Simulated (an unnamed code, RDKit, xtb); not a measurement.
# Isomers of C2H11NSeSi2, a sample narrowed down, part 2 of 2

A sample of isomers of C2H11NSeSi2 is drawn. Aim: find which of them has the lowest free energy at 298.15 K, then its properties. The sample is small against all isomers, and the most stable one of this formula need not be in it.

xtb, the unnamed code and PySCF; isolated molecules. The steps go on from the part before.

## Step 9: Energies at the top level

Single points at CCSD(T)/def2-SVP + MP2/def2-TZVPP - MP2/def2-SVP on the refined geometries decide the order.

c079d, CCSD(T)/def2-SVP:

File input.yaml:

```yaml
crystal:
  periodic: [false, false, false]
  atoms:
    - {symbol: C, position_ang: [-1.775320, 1.795206, 1.224174]}
    - {symbol: C, position_ang: [-0.645082, 0.953102, 1.832862]}
    - {symbol: N, position_ang: [0.530632, 0.303441, -0.781657]}
    - {symbol: Se, position_ang: [2.636334, -0.172134, 1.966017]}
    - {symbol: Si, position_ang: [0.934009, 0.930629, 0.795110]}
    - {symbol: Si, position_ang: [1.492885, -2.144875, 2.183479]}
    - {symbol: H, position_ang: [-1.481750, 2.861701, 1.136324]}
    - {symbol: H, position_ang: [-2.034334, 1.446347, 0.204219]}
    - {symbol: H, position_ang: [-2.695284, 1.754834, 1.843238]}
    - {symbol: H, position_ang: [-0.971901, -0.102102, 1.973428]}
    - {symbol: H, position_ang: [-0.367969, 1.311195, 2.847587]}
    - {symbol: H, position_ang: [1.531968, 2.293972, 0.592841]}
    - {symbol: H, position_ang: [1.262871, 0.311149, -1.498277]}
    - {symbol: H, position_ang: [0.036048, -0.593849, -0.813786]}
    - {symbol: H, position_ang: [2.499240, -3.242914, 2.380402]}
    - {symbol: H, position_ang: [0.538197, -2.147477, 3.347841]}
    - {symbol: H, position_ang: [0.695774, -2.429104, 0.934226]}
basis:
  gaussian:
    orbitals: def2-SVP
magnetization:
  spin_polarized: false
  initial_magnetization: 0
correlation:
  method: ccsd_t
  frozen_orbitals: {Si: 5, "N": 1, Se: 9, C: 1, H: 0}
```

The run is started by

```sh
$ dft run input.yaml --threads 4 --pin off --max-ram 7830MiB --events-out events.jsonl --progress --plain --runs-dir runs
```

What it wrote, cut to the lines that bear on the results:

```text
Warning: RAYON_NUM_THREADS=4 ignored (pool sized by the plan → 4); use --threads N
Functional definition: HF
  name "HF"
[...]
1651 factors; integrals over basis functions are off by at most 1.2e-3 eV
[...]
mean field -84731.02689970 eV, -3113.8078058112 hartree, gradient 2.1e-6 eV, S^2 0.000000; 0 other end points of the search recorded, 0 dependent functions left out
22 core orbitals not correlated: weight in the atoms' cores, before any rotation towards them, 1.000 or more for the frozen orbitals, at most 0.000 for the correlated occupied ones
reference -84731.02689970 eV, -3113.8078058112 hartree; 24, 24 occupied and 119, 119 virtual orbitals, 1651 factors
second order -24.50254722 eV of doubles, -0.00000000 eV of singles
cycle   1  -25.69070043 eV  change    -1.2e0 eV  update   1.1e-1
[...]
cycle   8  -26.50949140 eV  change   -2.8e-5 eV  update   5.5e-5
perturbative correction -0.76392941 eV, -0.0280738879 hartree
Total energy: -84758.30032051 eV, -3114.8100855394 hartree
```

Run time: 50 s. Hardware: 4 threads of Arm Neoverse V2, shared host; peak memory 1.7 GiB.

## Step 10: c079d at MP2/def2-TZVPP

Changes to input.yaml since step 9:

```diff
@@ -5,3 +5,3 @@
     - {symbol: C, position_ang: [-0.645082, 0.953102, 1.832862]}
-    - {symbol: N, position_ang: [0.530632, 0.303441, -0.781657]}
+    - {symbol: "N", position_ang: [0.530632, 0.303441, -0.781657]}
     - {symbol: Se, position_ang: [2.636334, -0.172134, 1.966017]}
@@ -22,8 +22,5 @@
   gaussian:
-    orbitals: def2-SVP
-magnetization:
-  spin_polarized: false
-  initial_magnetization: 0
+    orbitals: def2-TZVPP
 correlation:
-  method: ccsd_t
+  method: mp2
   frozen_orbitals: {Si: 5, "N": 1, Se: 9, C: 1, H: 0}
```

The run is started by

```sh
$ dft run input.yaml --threads 4 --pin off --max-ram 7830MiB --events-out events.jsonl --progress --plain --runs-dir runs
```

What it wrote:

```text
Warning: RAYON_NUM_THREADS=4 ignored (pool sized by the plan → 4); use --threads N
[... 2 set-up lines as earlier in the session ...]
  exchange = exact_x
  correlation = 0
2215 factors; integrals over basis functions are off by at most 1.1e-3 eV
mean field evaluation 1: about -84743.5936 eV, gradient 4.3e1 eV
mean field evaluation 2: about -84743.9473 eV, gradient 4.4e1 eV
mean field evaluation 4: about -84748.9080 eV, gradient 4.6e0 eV
mean field evaluation 8: about -84748.9970 eV, gradient 3.2e-1 eV
mean field -84748.99743060 eV, -3114.4682106408 hartree, gradient 4.2e-6 eV, S^2 0.000000; 0 other end points of the search recorded, 0 dependent functions left out
22 core orbitals not correlated: weight in the atoms' cores, before any rotation towards them, 1.000 or more for the frozen orbitals, at most 0.000 for the correlated occupied ones
reference -84748.99743060 eV, -3114.4682106408 hartree; 24, 24 occupied and 333, 333 virtual orbitals, 2215 factors
second order -29.85797367 eV of doubles, -0.00000000 eV of singles
Total energy: -84778.85540427 eV, -3115.5654709346 hartree
```

It took 12 s on 4 threads of Arm Neoverse V2, shared host; peak memory 1.5 GiB.

## Step 11: c194a at CCSD(T)/def2-SVP

File input.yaml:

```yaml
crystal:
  periodic: [false, false, false]
  atoms:
    - {symbol: C, position_ang: [-1.111951, 0.359037, 0.085127]}
    - {symbol: C, position_ang: [-0.062917, -0.847070, 1.936187]}
    - {symbol: "N", position_ang: [-0.071387, -0.556258, 0.513739]}
    - {symbol: Se, position_ang: [3.160540, -1.168151, -0.046327]}
    - {symbol: Si, position_ang: [0.932974, -1.458474, -0.592070]}
    - {symbol: Si, position_ang: [2.785593, 1.075151, 0.323634]}
    - {symbol: H, position_ang: [-2.136072, -0.035544, 0.291084]}
    - {symbol: H, position_ang: [-1.037318, 0.552578, -1.002888]}
    - {symbol: H, position_ang: [-1.021879, 1.338497, 0.610958]}
    - {symbol: H, position_ang: [-0.014119, 0.092198, 2.534050]}
    - {symbol: H, position_ang: [-0.973310, -1.405248, 2.261953]}
    - {symbol: H, position_ang: [0.827735, -1.452600, 2.201576]}
    - {symbol: H, position_ang: [0.611839, -0.919141, -1.956490]}
    - {symbol: H, position_ang: [0.745529, -2.954360, -0.559575]}
    - {symbol: H, position_ang: [4.139564, 1.728746, 0.338110]}
    - {symbol: H, position_ang: [2.112453, 1.332295, 1.643182]}
    - {symbol: H, position_ang: [1.956999, 1.672588, -0.781227]}
basis:
  gaussian:
    orbitals: def2-SVP
total_charge: 0
correlation:
  method: ccsd_t
  frozen_orbitals: {Si: 5, "N": 1, Se: 9, C: 1, H: 0}
```

The run is started by

```sh
$ dft run input.yaml --threads 4 --pin off --max-ram 7830MiB --events-out events.jsonl --progress --plain --runs-dir runs
```

What it wrote, cut to the lines that bear on the results:

```text
Warning: RAYON_NUM_THREADS=4 ignored (pool sized by the plan → 4); use --threads N
[... 2 set-up lines as earlier in the session ...]
[...]
1650 factors; integrals over basis functions are off by at most 1.2e-3 eV
[...]
mean field -84730.20410386 eV, -3113.7775686216 hartree, gradient 2.9e-6 eV, S^2 0.000000; 0 other end points of the search recorded, 0 dependent functions left out
22 core orbitals not correlated: weight in the atoms' cores, before any rotation towards them, 1.000 or more for the frozen orbitals, at most 0.000 for the correlated occupied ones
reference -84730.20410386 eV, -3113.7775686216 hartree; 24, 24 occupied and 119, 119 virtual orbitals, 1650 factors
second order -24.47667899 eV of doubles, -0.00000000 eV of singles
cycle   1  -25.66150152 eV  change    -1.2e0 eV  update   1.1e-1
[...]
cycle   9  -26.53882960 eV  change   -1.1e-5 eV  update   2.5e-5
perturbative correction -0.77723498 eV, -0.0285628586 hartree
Total energy: -84757.52016843 eV, -3114.7814154793 hartree
```

Wall time 52 s (4 threads of Arm Neoverse V2, shared host); peak memory 1.7 GiB.

## Step 12: Free energies and the winner

Energies in kcal/mol from c079d; G adds the thermal terms to the CCSD(T)/def2-SVP + MP2/def2-TZVPP - MP2/def2-SVP energy. The columns left of the relaxed level are at the tight-binding geometries.

| label | SMILES | spin | GFN2-xTB | HF/STO-3G | r2SCAN-D4/def2-SVP | PBE-D3(BJ)/def2-SVP | HF/def2-SVP | MP2/def2-SVP | CCSD(T)/def2-SVP + MP2/def2-TZVPP - MP2/def2-SVP | G | share at equilibrium | T1 |
| --- | --- | --- | --- | --- | --- | --- | --- | --- | --- | --- | --- | --- |
| c079d | CC[Si@H](N)[Se][SiH3] | singlet | 0.0 | 0.0 | 0.0 | 0.0 | 0.0 | 0.0 | 0.0 | 0.0 | 100.0 % | 0.009 |
| c513b | C[Se][SiH2]N(C)[SiH3] | singlet | -0.5 | 21.3 | 24.5 | 23.4 | 21.1 | 22.7 | 21.9 | 20.2 | < 0.1 % | 0.010 |
| c194a | CN(C)[SiH2][Se][SiH3] | singlet | -9.0 | 14.6 | 21.8 | 18.8 | 19.0 | 19.6 | 22.6 | 22.2 | < 0.1 % | 0.010 |

Lowest found: c079d, `CC[Si@H](N)[Se][SiH3]`, a singlet. Bond lengths: C1–C2 1.535 Å, C2–Si5 1.890 Å, N3–Si5 1.744 Å, Se4–Si5 2.342 Å, Se4–Si6 2.291 Å, C1–H7 1.110 Å, C1–H8 1.109 Å, C1–H9 1.110 Å, C2–H10 1.114 Å, C2–H11 1.111 Å, Si5–H12 1.502 Å, N3–H13 1.025 Å, N3–H14 1.025 Å, Si6–H15 1.502 Å, Si6–H16 1.506 Å, Si6–H17 1.509 Å. Some angles: C1–C2–Si5 113.8°, C2–Si5–N3 107.9°, C2–Si5–Se4 109.8°, N3–Si5–Se4 116.8°, Si5–Se4–Si6 95.2°, C1–C2–H10 110.7°, C1–C2–H11 111.6°, Si5–C2–H10 107.7°, Si5–C2–H11 107.3°, C2–C1–H7 111.3°.

```xyz
17

C    -1.7753    1.7952    1.2242
C    -0.6451    0.9531    1.8329
N     0.5306    0.3034   -0.7817
Se    2.6363   -0.1721    1.9660
Si    0.9340    0.9306    0.7951
Si    1.4929   -2.1449    2.1835
H    -1.4817    2.8617    1.1363
H    -2.0343    1.4463    0.2042
H    -2.6953    1.7548    1.8432
H    -0.9719   -0.1021    1.9734
H    -0.3680    1.3112    2.8476
H     1.5320    2.2940    0.5928
H     1.2629    0.3111   -1.4983
H     0.0360   -0.5938   -0.8138
H     2.4992   -3.2429    2.3804
H     0.5382   -2.1475    3.3478
H     0.6958   -2.4291    0.9342
```

## Step 13: What came out

The summary covers parts 1 to 2.

| quantity | value |
| --- | --- |
| lowest structure found | CC[Si@H](N)[Se][SiH3], singlet |
| next finalist | C[Se][SiH2]N(C)[SiH3], singlet, 20.2 kcal/mol higher in G |
| share at equilibrium, among the finalists | 100.0 % |
| funnel | 28 starts, 28 minima at GFN2-xTB, 10 screening runs, 3 relaxed, 3 ranked |

What this shows: The search ends on `CC[Si@H](N)[Se][SiH3]`. Among the finalists first place is clear (20.2 kcal/mol); structures outside the list aren't covered. HF/STO-3G, r2SCAN-D4/def2-SVP, PBE-D3(BJ)/def2-SVP, HF/def2-SVP and MP2/def2-SVP already put its bonding pattern lowest among the structures in one piece; GFN2-xTB favours the singlet CN(C)[SiH2][Se][SiH3]. 8 minima inside the window were never screened. Lowest found is not proven lowest: the search is finite, and each finalist counts with one conformer. Only 7 drawn patterns were tried, so whole families of isomers are missing, and the result ranks this sample alone. The lowest isomer need not be the one that is made and kept in a bottle, which depends on barriers.
